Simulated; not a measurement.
# PaCuO2 (NaFeO2 type): how the settings move a single-point run

How sensitive is a single-point run of PaCuO2 (NaFeO2 type) to its settings? A reference run comes first, then three runs with altered input.

Computed with an electronic-structure code (reference: DFT PBE, scalar-relativistic, plane waves, PAW, unless a step's input says otherwise).

### Step 1. The starting structure

The structure is trigonal, space group R-3m (No. 166). Conventional cell: a = 3.722 Å, b = 3.722 Å, c = 16.464 Å, α = 90.00°, β = 90.00°, γ = 120.00°. Cu (site symmetry -3m) is surrounded by 8 O at 2.99 to 3.41 Å. Pa (site symmetry -3m) has 6 O at 2.25 Å as nearest neighbours. O (site symmetry 3m) is surrounded by 3 Pa at 2.25 Å and 3 Cu at 2.99 Å.

Coordinates:

```
CELL_PARAMETERS angstrom
1.86115 1.07454 5.48814
-1.86115 1.07454 5.48814
0.00000 -2.14908 5.48814
ATOMIC_POSITIONS crystal
Cu 0.50000 0.50000 0.50000
Pa 0.00000 0.00000 0.00000
O 0.29298 0.29298 0.29298
O 0.70702 0.70702 0.70702
```

### Step 2. The reference run

Contents of input.yaml:

```yaml
crystal:
  lattice:
    - [1.8611538975, 1.0745377036, 5.4881420393]
    - [-1.8611538975, 1.0745377036, 5.4881420393]
    - [0.0, -2.1490754077, 5.4881420392]
  atoms:
    - { symbol: Cu, position: [0.5, 0.5, 0.5] }
    - { symbol: Pa, position: [0.0, 0.0, 0.0], spin: 0.05 }
    - { symbol: O, position: [0.2929775757, 0.2929775757, 0.2929775757] }
    - { symbol: O, position: [0.7070224243, 0.7070224243, 0.7070224243] }
basis:
  ecutwfc: 420
  ecutrho_ratio: 4
kpoints:
  mp_grid: { grid: [10, 10, 10] }
  band_path:
    path:
      - [[0.0, 0.0, 0.0], [0.5, 0.5, 0.5], [0.80777683, 0.19222317, 0.5]]
      - [[0.5, -0.19222317, 0.19222317], [0.5, 0.0, 0.0], [0.0, 0.0, 0.0], [0.34611158, -0.34611158, 0.0]]
      - [[0.65388842, 0.0, 0.34611158], [0.5, 0.0, 0.5], [0.0, 0.0, 0.0]]
    npoints: 14
hamiltonian:
  xc: pbe
scf:
  occupations: { method: gaussian, width: 0.05 }
  lower_state_search: "off"
  n_extra_bands: 22
output:
  forces: true
  stress: true
  eigenvalues: true
  populations: true
  hubbard: { sites: [{ species: Pa, l: f }] }
  dos: { projected: true, de: 0.02, nscf_kmesh: { grid: [15, 15, 15] } }
  bader: true
  write_density: true
  write_potential: true
  elf: true
  volumetric_format: npy
magnetization:
  spin_polarized: true
checkpoint:
  read: start.run
  write: ck
  compress: false
  write_wavefunctions: false
  write_every: 100000
```

Launch:

```sh
$ dft run input.yaml --threads 2 --pin off --max-ram 3072MiB --backend cpu --events-out ev --progress --plain --runs-dir out
```

From the output:

```text
[...]
Basis set: ecut = 420 eV, 1303 PW (Γ), FFT grids on a1−a3, a2−a3, a3, exchange–correlation on 50×50×80 points (8 copies of the dense FFT grid, shifted against one another)
[...]
Magnetic group: BNS 166.97 (UNI 1327), of the structure as read, at distance tolerance 4.0e-5 Å
k-points: 116 of 1000
[...]
SCF iter   1: F=—  HF=-21410.728216 eV  |F-HF|=—  |Δ(HF+E_count)|=         —  Δρ=1.58e-6 (↑1.58e-6 ↓1.58e-6)  dr2=6.33e-9  dr2_m=1.57e-16  M=0.000 μB ∫|m|=0.000 μB  β_m=0.30  ethr=1.02e-7  ⟨swp⟩=3.0  Hψ=71824  notcnv=0
[...]
preconditioner: auto → Resta (q_TF=auto, 2.551 Å⁻¹)  ε∞=4.1  [insulator: Δε(μ)=0.182 eV  Ē_g=15.263 eV  σ=0.050 eV  W_gap=0.99  n_scr=22 (ndim 8)  ℏωp=26.7 eV  f_vac=0.000  D(μ)=0.01/eV (n_scr^D=0)  ε∞_Penn≈4.1]
[...]
SCF iter   2: F=-21410.728216 eV  HF=-21410.728216 eV  |F-HF|=6.84e-9  |Δ(HF+E_count)|=   4.96e-8  Δρ=1.60e-6 (↑1.60e-6 ↓1.60e-6)  dr2=7.49e-9  dr2_m=9.56e-18  M=0.000 μB ∫|m|=0.000 μB  ethr=1.44e-11  ⟨swp⟩=10.8  Hψ=56088  notcnv=0
[...]
SCF converged after 2 iterations
Magnetization: 0.0000 μB (22.0000 up, 22.0000 down)
[...]
Free energy (F): -21410.728216 eV
[...]
E sigma→0 (E₀):  -21410.728212 eV
[...]
Fermi energy:    11.852576 eV
[...]
  P = ⅓ Tr σ = -0.0195 GPa (-0.195 kbar)
[...]
```

Run time: 67 s. Hardware: 2 threads of Arm Neoverse V2, shared host; peak memory 1.2 GiB.

### Step 3. Again, with accuracy medium, lower_state_search left to its default

Contents of input.yaml:

```yaml
crystal:
  lattice:
    - [1.861153897536, 1.074537703577, 5.4881420393]
    - [-1.861153897536, 1.074537703577, 5.4881420393]
    - [0.0, -2.14907540766, 5.488142039201]
  atoms:
    - { symbol: Cu, position: [0.5, 0.5, 0.5] }
    - { symbol: Pa, position: [0.0, 0.0, 0.0], spin: 2.0 }
    - { symbol: O, position: [0.2929775757, 0.2929775757, 0.2929775757] }
    - { symbol: O, position: [0.7070224243, 0.7070224243, 0.7070224243] }
basis:
  ecutwfc: 420
  ecutrho_ratio: 4
kpoints:
  mp_grid: { grid: [10, 10, 10] }
hamiltonian:
  xc: pbe
scf:
  occupations: { method: gaussian, width: 0.05 }
output:
  forces: true
  stress: true
  write_density: true
  write_potential: true
  elf: true
  volumetric_format: npy
magnetization:
  spin_polarized: true
accuracy: medium
```

Launch:

```sh
$ dft run input.yaml --threads 2 --pin off --max-ram 3072MiB --backend cpu --events-out ev --progress --plain --runs-dir out
```

Output, shortened:

```text
Warning: RAYON_NUM_THREADS=2 ignored (pool sized by the plan → 2); use --threads N
[...]
band count auto-derived: 32 (N_el = 44.0; filled up to band 22; 28 by the electrons, moments and atoms)
[...]
Pseudopotentials: kind: paw
Pseudopotential: Cu, paw, valence charge 19, recommended cutoff 420 eV (normal), Cu.paw
Pseudopotential: Pa, paw, valence charge 13, recommended cutoff 420 eV (normal), Pa.paw
Pseudopotential: O, paw, valence charge 6, recommended cutoff 420 eV (normal), O.paw
Functional definition: PBE
[...]
Crystal: 4 atoms, lattice volume = 65.854 Å³
Basis set: ecut = 420 eV, 1303 PW (Γ), FFT grids on a1−a2, a2, −a2+a3, exchange–correlation on 50×80×50 points (8 copies of the dense FFT grid, shifted against one another)
Bands: 32, of which v1, the nominal top of the filled ones, is band 22 counted from 1 (21 counted from 0)
Symmetry: 12 space group operations
Space group: R-3m (ITA 166), of the structure as read, at distance tolerance 4.0e-5 Å
Magnetic group: BNS 166.97 (UNI 1327), of the structure as read, at distance tolerance 4.0e-5 Å
k-points: 116 of 1000
[...]
Starting moments: Σ|m| = 2 μB on 1 of 4 sites
[...]
SCF iter   1: F=—  HF=-21410.857543 eV  |F-HF|=—  |Δ(HF+E_count)|=         —  Δρ=5.12e-2 (↑5.12e-2 ↓4.09e-2)  dr2=1.54e0  dr2_m=9.31e-1  M=0.000 μB ∫|m|=0.238 μB  β_m=0.30  ethr=3.10e-3  ⟨swp⟩=5.2  Hψ=25876  notcnv=0
[...]
spin=Collinear: Resta preconditioning applied to the charge; magnetization (m = ρ↑ − ρ↓) channel mixes plain (no charge-response kernel on spin).
[...]
SCF iter  12: F=-21410.728216 eV  HF=-21410.728216 eV  |F-HF|=1.26e-8  |Δ(HF+E_count)|=   1.68e-9  Δρ=2.25e-6 (↑2.25e-6 ↓1.94e-6)  dr2=1.71e-8  dr2_m=4.01e-11  M=-0.000 μB ∫|m|=0.000 μB  ethr=7.96e-11  ⟨swp⟩=11.0  Hψ=44429  notcnv=0
[...]
WARN: the starting moments were not kept: the SCF closed with an absolute magnetisation of 8.6e-6 μB, where they sum to 2 μB in size (1 site). That is at most 0.1 of that sum. Measured as dr2_m measures the in/out step, that magnetisation stands 1.3e-11 eV from none, at or under the [...]
SCF converged after 12 iterations
Magnetization: -0.0000 μB (22.0000 up, 22.0000 down)
Absolute magnetization: 0.0000 μB (∫|ρ↑−ρ↓|, with the PAW one-centre terms)
Spin contamination: 0.0000 ħ² per cell (⟨S²⟩ above its minimum at these occupations)
Per-site moments (μB) at R_I (Å): [(1.4161497372054834e-6, 1.2336035520045705), (-1.7861121888532543e-6, 0.9278956368461518), (1.3554083760103066e-6, 0.9278956368461518), (1.3554083760236151e-6, 0.9278956368461518)]
Free energy (F): -21410.728216 eV
[...]
E sigma→0 (E₀):  -21410.728212 eV
Entropy (-TS):   -0.000007 eV (-0.002 meV/atom)
Fermi energy:    11.852549 eV
[...]
--- Forces (eV/Å), atoms counted from 1 ---
  atom   1  Cu     0.00000000     0.00000000     0.00000000
  atom   2  Pa    -0.00000000     0.00000000     0.00000000
  atom   3  O      0.00000000     0.00000000    -0.00910316
  atom   4  O      0.00000000    -0.00000000     0.00910316
[...]
--- Stress (GPa, compression-positive) ---
        0.007725       0.000000       0.000000
        0.000000       0.007725       0.000000
        0.000000       0.000000      -0.073460
  P = ⅓ Tr σ = -0.0193 GPa (-0.193 kbar)
--- Band table (eV; the first three rows and the last of 232) ---
[...]
```

It took 23 s on 2 threads of Arm Neoverse V2, shared host; peak memory 0.66 GiB.

The changed input (accuracy level and search for lower states) leaves the energy the same to the digits printed.

### Step 4. Again, with mp_grid.shift [0.5, 0.5, 0.5], lower_state_search left to its default

Contents of input.yaml:

```yaml
crystal:
  lattice:
    - [1.861153897536, 1.074537703577, 5.4881420393]
    - [-1.861153897536, 1.074537703577, 5.4881420393]
    - [0.0, -2.14907540766, 5.488142039201]
  atoms:
    - { symbol: Cu, position: [0.5, 0.5, 0.5] }
    - { symbol: Pa, position: [0.0, 0.0, 0.0], spin: 2.0 }
    - { symbol: O, position: [0.2929775757, 0.2929775757, 0.2929775757] }
    - { symbol: O, position: [0.7070224243, 0.7070224243, 0.7070224243] }
basis:
  ecutwfc: 420
  ecutrho_ratio: 4
kpoints:
  mp_grid: { grid: [10, 10, 10], shift: [0.5, 0.5, 0.5] }
hamiltonian:
  xc: pbe
scf:
  occupations: { method: gaussian, width: 0.05 }
output:
  forces: true
  stress: true
magnetization:
  spin_polarized: true
```

Launch:

```sh
$ dft run input.yaml --threads 2 --pin off --max-ram 3072MiB --backend cpu --events-out ev --progress --plain --runs-dir out
```

Output, shortened:

```text
Warning: RAYON_NUM_THREADS=2 ignored (pool sized by the plan → 2); use --threads N
[...]
band count auto-derived: 32 (N_el = 44.0; filled up to band 22; 28 by the electrons, moments and atoms)
[...]
[... 5 set-up lines as earlier in the session ...]
[...]
Crystal: 4 atoms, lattice volume = 65.854 Å³
Basis set: ecut = 420 eV, 1303 PW (Γ), FFT grids on a1−a3, a2−a3, a3, exchange–correlation on 50×50×80 points (8 copies of the dense FFT grid, shifted against one another)
Bands: 32, of which v1, the nominal top of the filled ones, is band 22 counted from 1 (21 counted from 0)
[... 2 set-up lines as earlier in the session ...]
[...]
WARN: the starting moments were not kept: the SCF closed with an absolute magnetisation of 8.4e-6 μB, where they sum to 2 μB in size (1 site). That is at most 0.1 of that sum. Measured as dr2_m measures the in/out step, that magnetisation stands 1.3e-11 eV from none, at or under the [...]
SCF converged after 12 iterations
Magnetization: -0.0000 μB (22.0000 up, 22.0000 down)
Absolute magnetization: 0.0000 μB (∫|ρ↑−ρ↓|, with the PAW one-centre terms)
Spin contamination: 0.0000 ħ² per cell (⟨S²⟩ above its minimum at these occupations)
Per-site moments (μB) at R_I (Å): [(1.4175622126751148e-6, 1.2336035520045705), (-1.7526029380306349e-6, 0.9278956368461518), (1.3105155316930804e-6, 0.9278956368461518), (1.3105155317039713e-6, 0.9278956368461518)]
Free energy (F): -21410.728251 eV
[...]
E sigma→0 (E₀):  -21410.728251 eV
Entropy (-TS):   -0.000000 eV (-0.000 meV/atom)
Fermi energy:    11.841705 eV
[...]
--- Forces (eV/Å), atoms counted from 1 ---
  atom   1  Cu     0.00000000     0.00000000     0.00000000
  atom   2  Pa    -0.00000000    -0.00000000     0.00000000
  atom   3  O      0.00000000     0.00000000    -0.00922086
  atom   4  O      0.00000000    -0.00000000     0.00922086
[...]
--- Stress (GPa, compression-positive) ---
        0.007523       0.000000       0.000000
        0.000000       0.007523       0.000000
        0.000000       0.000000      -0.071285
  P = ⅓ Tr σ = -0.0187 GPa (-0.187 kbar)
```

Run time: 17 s. Hardware: 2 threads of Arm Neoverse V2, shared host; peak memory 0.65 GiB.

Changing the k-point mesh and search for lower states moves the energy by 0.0 meV/atom, and the gap on the mesh goes from 0.18 to 0.27 eV. A gap read on a mesh depends on which points the mesh holds, so that change can be sampling alone.

### Step 5. A further run, with the input changed

Contents of input.yaml:

```yaml
crystal:
  lattice:
    - [1.861153897536, 1.074537703577, 5.4881420393]
    - [-1.861153897536, 1.074537703577, 5.4881420393]
    - [0.0, -2.14907540766, 5.488142039201]
  atoms:
    - { symbol: Cu, position: [0.5, 0.5, 0.5] }
    - { symbol: Pa, position: [0.0, 0.0, 0.0], spin: 2.0 }
    - { symbol: O, position: [0.2929775757, 0.2929775757, 0.2929775757] }
    - { symbol: O, position: [0.7070224243, 0.7070224243, 0.7070224243] }
basis:
  ecutwfc: 420
  ecutrho_ratio: 4
kpoints:
  mp_grid: { grid: [10, 10, 10] }
hamiltonian:
  xc: pbe
scf:
  occupations: { method: gaussian, width: 0.05 }
  lower_state_search: "off"
  convergence: { dr2_threshold: 0.0001 }
output:
  forces: true
  stress: true
magnetization:
  spin_polarized: true
```

Launch:

```sh
$ dft run input.yaml --threads 2 --pin off --max-ram 3072MiB --backend cpu --events-out ev --progress --plain --runs-dir out
```

Output, shortened:

```text
Warning: scf.convergence.dr2_threshold = 1e-4 eV is looser than this run's default, which is 1e-7 eV or tighter. The error in the forces grows as the threshold's square root, so leave the key out unless less accurate forces are enough
Warning: output.stress: scf.convergence.dr2_threshold = 1e-4 eV is looser than the 4e-10 eV advised for a printed stress (1e-10 eV for each atom of the cell: 4). What an SCF threshold leaves in a stress goes as its square root, and in the free energy as the threshold itself, and one [...]
Warning: RAYON_NUM_THREADS=2 ignored (pool sized by the plan → 2); use --threads N
[...]
band count auto-derived: 32, from the close of a first SCF at 28 (N_el = 44.0; filled up to band 22; 28 by the electrons, moments and atoms)
[...]
[... 5 set-up lines as earlier in the session ...]
[...]
Crystal: 4 atoms, lattice volume = 65.854 Å³
Basis set: ecut = 420 eV, 1303 PW (Γ), FFT grids on a1−a3, a2−a3, a3, exchange–correlation on 50×50×80 points (8 copies of the dense FFT grid, shifted against one another)
Bands: 28, of which v1, the nominal top of the filled ones, is band 22 counted from 1 (21 counted from 0)
[...]
WARN, of that result alone: the starting moments were not kept: the SCF closed with an absolute magnetisation of 4.8e-4 μB, where they sum to 2 μB in size (1 site). That is at most 0.1 of that sum. Measured as dr2_m measures the in/out step, that magnetisation stands 7.4e-8 eV from none, [...]
WARN: the starting moments were not kept: the SCF closed with an absolute magnetisation of 2.1e-6 μB, where they sum to 2 μB in size (1 site). That is at most 0.1 of that sum. Measured as dr2_m measures the in/out step, that magnetisation stands 1.3e-12 eV from none, at or under the [...]
SCF converged after 20 iterations (13 of them on 28 bands)
Magnetization: 0.0000 μB (22.0000 up, 22.0000 down)
Absolute magnetization: 0.0000 μB (∫|ρ↑−ρ↓|, with the PAW one-centre terms)
Spin contamination: 0.0000 ħ² per cell (⟨S²⟩ above its minimum at these occupations)
Per-site moments (μB) at R_I (Å): [(-6.409116916493918e-7, 1.2336035520045705), (8.186329918636286e-7, 0.9278956368461518), (-1.1680309740220311e-7, 0.9278956368461518), (-1.1680309726867533e-7, 0.9278956368461518)]
Free energy (F): -21410.728216 eV
[...]
E sigma→0 (E₀):  -21410.728212 eV
Entropy (-TS):   -0.000007 eV (-0.002 meV/atom)
Fermi energy:    11.852578 eV
[...]
--- Forces (eV/Å), atoms counted from 1 ---
  atom   1  Cu    -0.00000000    -0.00000000    -0.00000000
  atom   2  Pa     0.00000000     0.00000000     0.00000000
  atom   3  O      0.00000000     0.00000000    -0.00909441
  atom   4  O      0.00000000    -0.00000000     0.00909441
[...]
--- Stress (GPa, compression-positive) ---
        0.007623       0.000000       0.000000
        0.000000       0.007623       0.000000
        0.000000       0.000000      -0.073662
  P = ⅓ Tr σ = -0.0195 GPa (-0.195 kbar)
--- Band table (eV; the first three rows and the last of 232) ---
[...]
```

It took 31 s on 2 threads of Arm Neoverse V2, shared host; peak memory 0.61 GiB.

### Step 6. A look at that input

This run ends as converged, with warnings (force scf threshold loose, seeded moment not kept, stress scf threshold loose). Its log warns: «scf.convergence.dr2_threshold = 1e-4 eV is looser than this run's default, which is 1e-7 eV or tighter. The error in the forces grows as the threshold's square root ...»


The way back: delete scf.convergence.dr2_threshold (the default then holds).

The changed convergence setting doesn't alter the result here (within 0.5 meV/atom).

### Step 7. Side by side

| run | ending | energy change | pressure (GPa) | gap (eV) | force (eV/Å) | cycles | time |
| --- | --- | --- | --- | --- | --- | --- | --- |
| reference | converged | 0 | 0.0 | 0.18 | 0.01 | - | 67 s (other work) |
| 1: accuracy medium, lower_state_search left to its default | converged | 0.0 meV/atom | 0.0 | 0.18 | 0.01 | 12 | 23 s |
| 2: mp_grid.shift [0.5, 0.5, 0.5], lower_state_search left to its default | converged | 0.0 meV/atom | 0.0 | 0.27 | 0.01 | 12 | 17 s |
| 3: dr2_threshold 0.0001 | converged | 0.0 meV/atom | 0.0 | 0.18 | 0.01 | 20 | 31 s |

Times don't compare one to one where runs were asked for different outputs or read a saved state (see the inputs); cycles count all SCF loops of a run, searches for a lower state included, where those made up much of it.

Residual by cycle in the longest SCF loop of each run; runs are numbered as in the table. The quantity is the density residual dr2, in eV.

| cycle | reference | run 1 | run 2 | run 3 |
| --- | --- | --- | --- | --- |
| 1 | 6.3e-9 | 1.54 | 1.54 | 1.42 |
| 2 | 7.5e-9 | 0.354 | 0.353 | 0.304 |
| 3 | - | 0.359 | 0.359 | 0.168 |
| 4 | - | 0.0857 | 0.0857 | 0.0753 |
| 5 | - | 0.00899 | 0.00893 | 0.0193 |
| 6 | - | 0.00781 | 0.00784 | 0.00587 |
| 8 | - | 5.3e-4 | 5.3e-4 | 0.00402 |
| 9 | - | 3.0e-5 | 3.0e-5 | 6.7e-4 |
| 10 | - | 2.4e-6 | 2.2e-6 | 0.0125 |
| 11 | - | 3.5e-8 | 3.3e-8 | 3.6e-4 |
| 12 | - | 1.7e-8 | 1.6e-8 | 1.5e-4 |
| 13 | - | - | - | 1.5e-5 |

Among the runs that keep the physical model, none moves the energy noticeably. The gap spans 0.18 to 0.27 eV over the reference and the variants of the same charge on sound settings (gaps read on unlike meshes, which can miss the band edges) (2 of 3 variants). The gap of the sound run lacks spin-orbit coupling.
